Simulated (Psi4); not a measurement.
# AgF (SMILES [F][Ag]) at CAM-B3LYP/def2-TZVP (core potential)

Aim: the energy change on altering one bond length of AgF at CAM-B3LYP/def2-TZVP (core potential), from 2 runs. 

The calculation is run with Psi4 1.11.

## Step 1: The system as given

AgF: 2 atoms, total charge 0, spin state singlet. SMILES: `[F][Ag]`. Geometry: relaxed at PBE0-D4/def2-TZVP.

Bond lengths: F1–Ag2 1.986 Å.

## Step 2: Energy and gradient at CAM-B3LYP/def2-TZVP (core potential)

The input, job.in:

```
memory 1.6 GB

molecule {
  0 1
  F
  Ag 1 r2

  r2 = 1.986333
  symmetry c1
}

set basis def2-TZVP
set puream true
set e_convergence 1e-09
set d_convergence 1e-08
set scf_type pk
set dft_radial_points 99
set dft_spherical_points 590

energy_value, wavefunction = gradient('cam-b3lyp', return_wfn=True)
oeprop(wavefunction, 'MULLIKEN_CHARGES', 'DIPOLE', 'MAYER_INDICES', title='CAM-B3LYP')
print_variables()
```

Run with:

```sh
$ psi4 -n 1 job.in job.out
```

job.out, cut to the lines that bear on the results:

```text
[...]
    !!!  WARNING: ECP capability is in beta. Please check occupations closely.  !!!
[...]
  Running in c1 symmetry.
[...]
  Nuclear repulsion =   45.555958152318873
[...]
  Multiplicity = 1
[...]
  Nalpha       = 14
  Nbeta        = 14
[...]
    Number of basis functions: 71
[...]
   @RKS iter   1:  -246.64204527813317   -4.63585e-01   9.28897e-03 DIIS/ADIIS
[...]
   @RKS iter  12:  -246.80794157387169   -3.40208e-11   7.99668e-09 DIIS
[...]
    Orbital Energies [Eh]
    ---------------------
    Doubly Occupied:
       1A    -24.623872     2A     -3.839885     3A     -2.434862
       4A     -2.433644     5A     -2.433644     6A     -1.103942
       7A     -0.467020     8A     -0.444371     9A     -0.444371
      10A     -0.428009    11A     -0.428009    12A     -0.353052
      13A     -0.353052    14A     -0.347958
[...]
  @RKS Final Energy:  -246.80794157387169
   => Energetics <=
    Nuclear Repulsion Energy =             45.5559581523188726
    One-Electron Energy =                -492.4140513131701482
    Two-Electron Energy =                 217.9642251387988381
    DFT Exchange-Correlation Energy =     -17.9140735518192322
    Empirical Dispersion Energy =           0.0000000000000000
    VV10 Nonlocal Energy =                  0.0000000000000000
    Total Energy =                       -246.8079415738716875
[...]
  -Total Gradient:
     Atom            X                  Y                   Z
    ------   -----------------  -----------------  -----------------
       1       -0.000000000298    -0.000000000043    -0.000970537376
       2        0.000000000298     0.000000000043     0.000978410828
[...]
 Multipole Moments:
 ------------------------------------------------------------------------------------
     Multipole            Electronic (a.u.)      Nuclear  (a.u.)        Total (a.u.)
 ------------------------------------------------------------------------------------
 L = 1.  Multiply by 2.5417464519 to convert [e a0] to [Debye]
 Dipole X            :          0.0000000            0.0000000            0.0000000
 Dipole Y            :          0.0000000            0.0000000            0.0000000
 Dipole Z            :         20.2675109          -17.9231728            2.3443380
 Magnitude           :                                                    2.3443380
[...]
  Mulliken Charges: (a.u.)
   Center  Symbol    Alpha    Beta     Spin     Total
       1     F     4.80831  4.80831  0.00000 -0.61662
       2    AG     9.19169  9.19169  0.00000  0.61662
   Total alpha = 14.00000, Total beta = 14.00000, Total charge =  0.00000
  Mayer Bond Indices:
[...]
```

It took 14 s on 1 thread of AMD EPYC 7R43 (Zen 3), shared host; peak memory 0.47 GiB.

## Step 3: The distorted shape at the same level

The input, agf.in:

```
memory 1600 mb

molecule system {
  0 1
  F
  Ag 1 R2

  R2 = 2.2843
  symmetry c1
}

set globals {
  basis                def2-TZVP
  puream               true
  e_convergence        1e-09
  d_convergence        1e-08
  scf_type             pk
  dft_radial_points    99
  dft_spherical_points 590
}

E, wfn = gradient("cam-b3lyp", return_wfn=True)
oeprop(wfn, "QUADRUPOLE", "WIBERG_LOWDIN_INDICES", "DIPOLE", title="CAM-B3LYP")
```

Run with:

```sh
$ psi4 -n 1 agf.in agf.out
```

agf.out, cut to the lines that bear on the results:

```text
[...]
    !!!  WARNING: ECP capability is in beta. Please check occupations closely.  !!!
[...]
  Running in c1 symmetry.
[...]
  Nuclear repulsion =   39.613580976478573
[...]
  Multiplicity = 1
[...]
  Nalpha       = 14
  Nbeta        = 14
[...]
    Number of basis functions: 71
[...]
   @RKS iter   1:  -246.61692104422329   -5.14964e-01   9.34095e-03 ADIIS/DIIS
[...]
   @RKS iter  13:  -246.79166730605914   -4.88853e-12   2.70325e-09 DIIS
[...]
  @RKS Final Energy:  -246.79166730605914
   => Energetics <=
    Nuclear Repulsion Energy =             39.6135809764785733
    One-Electron Energy =                -480.5927879262579268
    Two-Electron Energy =                 212.0781713275781328
    DFT Exchange-Correlation Energy =     -17.8906316838579045
    Empirical Dispersion Energy =           0.0000000000000000
    VV10 Nonlocal Energy =                  0.0000000000000000
    Total Energy =                       -246.7916673060591393
[...]
  -Total Gradient:
     Atom            X                  Y                   Z
    ------   -----------------  -----------------  -----------------
       1       -0.000000001455     0.000000000361    -0.044911808841
       2        0.000000001455    -0.000000000361     0.044924809418
[...]
 Multipole Moments:
 ------------------------------------------------------------------------------------
     Multipole            Electronic (a.u.)      Nuclear  (a.u.)        Total (a.u.)
 ------------------------------------------------------------------------------------
 L = 1.  Multiply by 2.5417464519 to convert [e a0] to [Debye]
 Dipole X            :          0.0000000            0.0000000            0.0000000
 Dipole Y            :         -0.0000000            0.0000000           -0.0000000
 Dipole Z            :         23.4414671          -20.6118026            2.8296645
 Magnitude           :                                                    2.8296645
 L = 2.  Multiply by 1.3450342976 to convert [e a0^2] to [Debye ang]
 Quadrupole XX       :        -16.7741854            0.0000000          -16.7741854
 Quadrupole XY       :          0.0000000            0.0000000            0.0000000
[...]
```

It took 13 s on 1 thread of AMD EPYC 7R43 (Zen 3), shared host; peak memory 0.46 GiB.

## Step 4: Summary of results

Level: CAM-B3LYP/def2-TZVP (core potential).

```
                                                          quantity          value
                                         first shape: total energy  -246.80794 Eh
                                        first shape: dipole moment         5.96 D
                                          first shape: HOMO energy       -9.47 eV
                                          first shape: LUMO energy       -2.44 eV
                                        first shape: HOMO–LUMO gap        7.03 eV
                             first shape: largest force on an atom     0.050 eV/Å
                                     distorted shape: total energy  -246.79167 Eh
                                    distorted shape: dipole moment         7.19 D
                                      distorted shape: HOMO energy       -9.11 eV
                                      distorted shape: LUMO energy       -2.90 eV
                                    distorted shape: HOMO–LUMO gap        6.22 eV
                         distorted shape: largest force on an atom     2.310 eV/Å
energy change with the F1–Ag2 bond stretched from 1.986 to 2.284 Å       0.443 eV
```

What this shows: With the F1–Ag2 bond stretched from 1.986 to 2.284 Å the energy rises by 0.44 eV (42.7 kJ/mol). The first shape isn't relaxed at this level, so the change isn't measured from a minimum.
